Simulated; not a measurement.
# CH3AlO2: rigid scan of one bond length from a Python script

A script is to give a rigid scan of one bond length; the system is CH3AlO2.

Computed with an electronic-structure code through its Python package. Level of theory: r2SCAN0/def2-SVP.

### Step 1. Starting point

Bond lengths: O1–C2 1.236 Å, C2–Al3 1.949 Å, Al3–O4 1.877 Å, C2–H5 1.100 Å, Al3–H6 1.618 Å, O4–H7 1.016 Å. Angles: O1–C2–Al3 119.8°, O1–C2–H5 120.6°, Al3–C2–H5 119.5°, C2–Al3–O4 122.0°, C2–Al3–H6 120.6°, O4–Al3–H6 117.2°, Al3–O4–H7 99.9°.

ch3alo2.xyz, read by the script:

```xyz
7

O    -1.14540   -1.98170    0.71090
C    -0.72410   -1.18990   -0.13890
Al    0.40150    0.30580    0.40450
O     1.21800    1.44350   -0.84540
H    -0.93380   -1.34970   -1.20710
H     0.74960    0.55120    1.96520
H     0.49550    2.15280   -0.93490
```

### Step 2. Script

Contents of scan_ch3alo2.py:

```python
"""Stretching a bond of CH3AlO2, the rest held rigid."""

import dft
import numpy as np

BASIS = "def2-SVP"
XC = "r2scan0"


def main() -> None:
    mol = dft.Crystal.molecule_from_extxyz("ch3alo2.xyz")

    symbols = [site.symbol for site in mol.cartesian_sites]
    start = np.array([site.position_ang for site in mol.cartesian_sites])
    axis = (start[3] - start[2]) / np.linalg.norm(start[3] - start[2])
    moving = [3, 6]
    lengths, energies = [1.652, 1.727, 1.802, 1.877, 1.952, 2.027, 2.102, 2.215], []
    for length in lengths:
        xyz = start.copy()
        xyz[moving] += (length - np.linalg.norm(start[3] - start[2])) * axis
        point = dft.Crystal.molecule()
        for symbol, place in zip(symbols, xyz):
            point = point.atom(symbol, place.tolist())
        setup = point.calculation().basis(gaussian=BASIS).functional(XC)
        report = setup.run().report
        energies.append(report["free_energy_ev"])
        print(f"r = {length:6.3f} A  E = {energies[-1]:.5f} eV  <S^2> = {abs(report['mean_field']['state']['spin_squared']):.3f}")

    # quartic fit about the minimum
    fit = np.polynomial.Polynomial.fit(lengths, np.array(energies) - min(energies), 4).convert()
    roots = [r.real for r in fit.deriv().roots() if abs(r.imag) < 1e-9 and fit.deriv(2)(r.real) > 0]
    r_e = min(roots, key=lambda r: abs(r - lengths[int(np.argmin(energies))]))
    print(f"minimum of the fit at {r_e:.4f} A, force constant {fit.deriv(2)(r_e):.2f} eV/A^2")


if __name__ == "__main__":
    main()
```

### Step 3. The run

Started as:

```sh
$ python scan_ch3alo2.py
```

Standard output:

```text
r =  1.652 A  E = -11765.96126 eV  <S^2> = 0.000
r =  1.727 A  E = -11766.05539 eV  <S^2> = 0.000
r =  1.802 A  E = -11765.99718 eV  <S^2> = 0.000
r =  1.877 A  E = -11765.83465 eV  <S^2> = 0.000
r =  1.952 A  E = -11765.60227 eV  <S^2> = 0.000
r =  2.027 A  E = -11765.32488 eV  <S^2> = 0.000
r =  2.102 A  E = -11765.02046 eV  <S^2> = 0.000
r =  2.215 A  E = -11764.53834 eV  <S^2> = 0.000
minimum of the fit at 1.7322 A, force constant 25.84 eV/A^2
```

Wall time 28 s (1 thread of Arm Neoverse V1, shared host); peak memory 0.22 GiB.

### Step 4. What each run gave

One row for each of the 8 runs:

| run | distance (Å) | energy from run 2 (eV) | SCF cycles | CPU time (s) |
| --- | --- | --- | --- | --- |
| 1 | 1.65 | 0.0941 | 17 | 3.7 |
| 2 | 1.73 | 0.0000 | 18 | 3.6 |
| 3 | 1.80 | 0.0582 | 18 | 3.8 |
| 4 | 1.88 | 0.2207 | 16 | 3.2 |
| 5 | 1.95 | 0.4531 | 16 | 3.5 |
| 6 | 2.03 | 0.7305 | 16 | 3.2 |
| 7 | 2.10 | 1.0349 | 18 | 3.5 |
| 8 | 2.21 | 1.5170 | 18 | 3.4 |

### Step 5. Outcome

| quantity | value |
| --- | --- |
| bond length at the fit's minimum | 1.7322 Å |
| runs compared | 8 |
| range of energy | 1.517 eV |
| lowest point, distance (Å) | 1.73 |

The curve has its lowest point inside the range, at 1.73. The ends stand 0.0941 and 1.52 eV above it. The distance scanned is the script's pair 2, 3. Reading the output:
- The rest of the molecule is held rigid at a force-field or estimated start geometry, and the basis set is modest; single-reference methods fail as a bond breaks.
- The orbitals are restricted, so S² is zero by construction.
- Toward dissociation an unrestricted state lies under the restricted one, by 1 to 2 eV or more.
